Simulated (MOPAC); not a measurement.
# PM3 run of BH2SeCl3 (SMILES Cl[B-](Cl)(Cl)[SeH2+])

Aim: the vertical ionisation energy of BH2SeCl3 at PM3, from 2 runs. 

Program for the calculation: MOPAC 23.2.5.

2 further runs of the same task are left out: 1 that didn't finish, 1 set aside as unsound or not needed.

### 1 The structure to begin with

BH2SeCl3 has 7 atoms, charge 0, and is taken as a singlet. As SMILES, `Cl[B-](Cl)(Cl)[SeH2+]`. Geometry: optimised at PM3.

Bond lengths: Cl1–B2 1.726 Å, B2–Cl3 1.667 Å, B2–Cl4 1.726 Å, B2–Se5 2.189 Å, Se5–H6 1.473 Å, Se5–H7 1.473 Å. Angles: Cl1–B2–Cl3 120.6°, Cl1–B2–Cl4 116.2°, Cl1–B2–Se5 85.0°, Cl3–B2–Cl4 120.6°, Cl3–B2–Se5 114.8°, Cl4–B2–Se5 85.0°, B2–Se5–H6 124.7°, B2–Se5–H7 124.7°, H6–Se5–H7 95.8°.

### 2 The harmonic vibrations at PM3

job.mop

```
PM3 THERMO CHARGE=0 FORCE AUX(PRECISION=6) THREADS=1
PM3 frequencies

Cl 0.884969 1 -0.923541 1 1.591177 1
B 0.201505 1 -1.016097 1 0.009311 1
Cl 1.179619 1 -1.184385 1 -1.330634 1
Cl -1.478615 1 -1.400984 1 -0.074276 1
Se -0.482811 1 1.026988 1 0.394847 1
H 0.398541 1 2.154109 1 0.743781 1
H -1.363314 1 1.798612 1 -0.498578 1
```

On the command line:

```
mopac job.mop
```

job.out, cut to the lines that bear on the results:

```text
MOPAC v23.2.5
PM3 CALCULATION RESULTS
[...]
           Empirical Formula: H2 Cl3 B Se  =     7 atoms
      MOLECULAR POINT GROUP   :   Cs
[...]
 DIPOLE           X         Y         Z       TOTAL
 POINT-CHG.     0.107     0.323     0.446     0.561
 HYBRID         0.366     0.117    -1.565     1.612
 SUM            0.473     0.439    -1.119     1.292
          GRADIENT NORM =   0.03425
[...]
          ZERO POINT ENERGY      11.688 KCAL/MOL
[...]
 FREQUENCY            82.33         B 2 -- Se5         +15.1% (151.6%)     39.2%
[...]
 FREQUENCY           149.02         Se5 -- H 7         +18.0% (123.3%)     16.3%
[...]
 FREQUENCY           789.95         B 2 -- Cl3         +27.9% ( 91.3%)     99.7%
[...]
 FREQUENCY           835.11         Se5 -- H 7         +33.5% ( 50.5%)      1.1%
[...]
 FREQUENCY          1589.54         Se5 -- H 7         +50.0% ( 71.0%)     99.2%
[...]
 FREQUENCY          1600.02         Se5 -- H 6         +50.0% ( 70.4%)     99.1%
[...]
   TEMP. (K)   PARTITION FUNCTION   H.O.F.    ENTHALPY  HEAT CAPACITY ENTROPY
                                   KCAL/MOL   CAL/MOLE    CAL/K/MOL  CAL/K/MOL
 298.00  VIB.     0.6928D+02                  3202.1155    19.2891    19.1675
         ROT.     0.5528D+06                   888.2803     2.9808    29.2573
         INT.     0.3830D+08                  4090.3958    22.2699    48.4248
         TRA.     0.2696D+28                  1480.4672     4.9680    41.7541
         TOT.                      -99.980    5570.8630    27.2380    90.1790
 200.00  VIB.     0.1121D+02                  1489.8711    15.3159    12.2527
         ROT.     0.3040D+06                   596.1613     2.9808    28.0686
[...]
           FORCE CONSTANT IN CARTESIAN COORDINATES (Millidynes/A)
    ATOM   CHEMICAL       X               Y               Z
   NUMBER   SYMBOL  FORCE CONSTANT  FORCE CONSTANT  FORCE CONSTANT
      1      Cl        3.269580        0.472335        0.482356
      2       B        2.785972        3.128226        0.689320
      3      Cl        1.189408        2.565814        0.172554
      4      Cl        1.019274        2.329588        0.875408
      5      Se        1.669725        0.912215        3.185322
      6       H        0.486495        0.301783        0.988292
      7       H        0.926804        0.260433        0.589333
[...]
 * JOB ENDED NORMALLY *
[...]
```

It took 0.14 s on 1 thread of Intel Xeon Platinum 8259CL at 2.50GHz (Skylake/Cascade Lake), shared host.

### 3 The doublet cation: the energy at PM3

bcl3h2se.mop

```
DISP UHF 1SCF CHARGE=1 PM3 AUX(PRECISION=6) T=10M THREADS=1
BCl3H2Se

Cl     0.884969 1    -0.923541 1     1.591177 1
B      0.201505 1    -1.016097 1     0.009311 1
Cl     1.179619 1    -1.184385 1    -1.330634 1
Cl    -1.478615 1    -1.400984 1    -0.074276 1
Se    -0.482811 1     1.026988 1     0.394847 1
H      0.398541 1     2.154109 1     0.743781 1
H     -1.363314 1     1.798612 1    -0.498578 1
```

On the command line:

```
mopac bcl3h2se.mop
```

bcl3h2se.out, cut to the lines that bear on the results:

```text
MOPAC v23.2.5
PM3 CALCULATION RESULTS
[...]
           Empirical Formula: H2 Cl3 B Se  =     7 atoms
      MOLECULAR POINT GROUP   :   Cs
[...]
     SCF FIELD WAS ACHIEVED
[...]
                              SUM =        113.28693 KCAL/MOL = FINAL HEAT OF FORMATION
          TOTAL ENERGY            =      -1266.14570 EV
          ELECTRONIC ENERGY       =      -3394.79300 EV
          CORE-CORE REPULSION     =       2128.64729 EV
          COSMO AREA              =        139.14 SQUARE ANGSTROMS
          COSMO VOLUME            =        135.27 CUBIC ANGSTROMS
          IONIZATION POTENTIAL    =         14.185417 EV
          ALPHA SOMO LUMO (EV)    =        -14.369 -6.188
          BETA  SOMO LUMO (EV)    =        -14.185 -8.716
          NO. OF ALPHA ELECTRONS  =         16
          NO. OF BETA  ELECTRONS  =         15
          MOLECULAR WEIGHT        =        198.1448         POINT GROUP:  Cs
[...]
                             CARTESIAN COORDINATES
   1   Cl        0.884969000    -0.923541000     1.591177000
   2    B        0.201505000    -1.016097000     0.009311000
   3   Cl        1.179619000    -1.184385000    -1.330634000
   4   Cl       -1.478615000    -1.400984000    -0.074276000
   5   Se       -0.482811000     1.026988000     0.394847000
   6    H        0.398541000     2.154109000     0.743781000
   7    H       -1.363314000     1.798612000    -0.498578000
           Empirical Formula: H2 Cl3 B Se  =     7 atoms
      MOLECULAR POINT GROUP   :   Cs
[...]
              NET ATOMIC CHARGES AND DIPOLE CONTRIBUTIONS
  ATOM NO.   TYPE          CHARGE      No. of ELECS.   s-Pop       p-Pop
    1         Cl           0.331014        6.6690     1.95977     4.70922
    2          B          -0.772806        3.7728     1.02977     2.74304
    3         Cl           0.449777        6.5502     1.95553     4.59470
    4         Cl           0.331003        6.6690     1.95977     4.70923
    5         Se           0.597346        5.4027     1.83061     3.57205
    6          H           0.031825        0.9682     0.96818
    7          H           0.031841        0.9682     0.96816
 DIPOLE           X         Y         Z       TOTAL
 POINT-CHG.    -0.285     2.288    -0.251     2.319
 HYBRID         0.538     0.808    -0.994     1.389
 SUM            0.253     3.096    -1.245     3.346
[...]
                    (S**2)  =    0.824605
[...]
 * JOB ENDED NORMALLY *
[...]
```

Wall time 0.04 s (1 thread of Intel Xeon Platinum 8259CL at 2.50GHz (Skylake/Cascade Lake), shared host).

### 4 Summary of results

Level: PM3.

| quantity | value |
| --- | --- |
| run 2, PM3: heat of formation | -100.0 kcal/mol |
| run 2, PM3: lowest harmonic wavenumber | 82 cm⁻¹ |
| run 2, PM3: highest harmonic wavenumber | 1600 cm⁻¹ |
| run 2, PM3: zero-point energy | 48.9 kJ/mol |
| doublet cation: total energy | -46.53000 Eh |
| doublet cation: HOMO energy (over α and β) | -14.19 eV |
| doublet cation: LUMO energy (over α and β) | -8.72 eV |
| doublet cation: heat of formation | 113.3 kcal/mol |
| doublet cation: ⟨S²⟩ | 0.825 |
| vertical ionisation energy (to the doublet cation) | 9.248 eV |

The vertical ionisation energy comes to 9.25 eV (213 kcal/mol). All 15 modes (run 2, PM3) are real, so the shape is a minimum at this level.
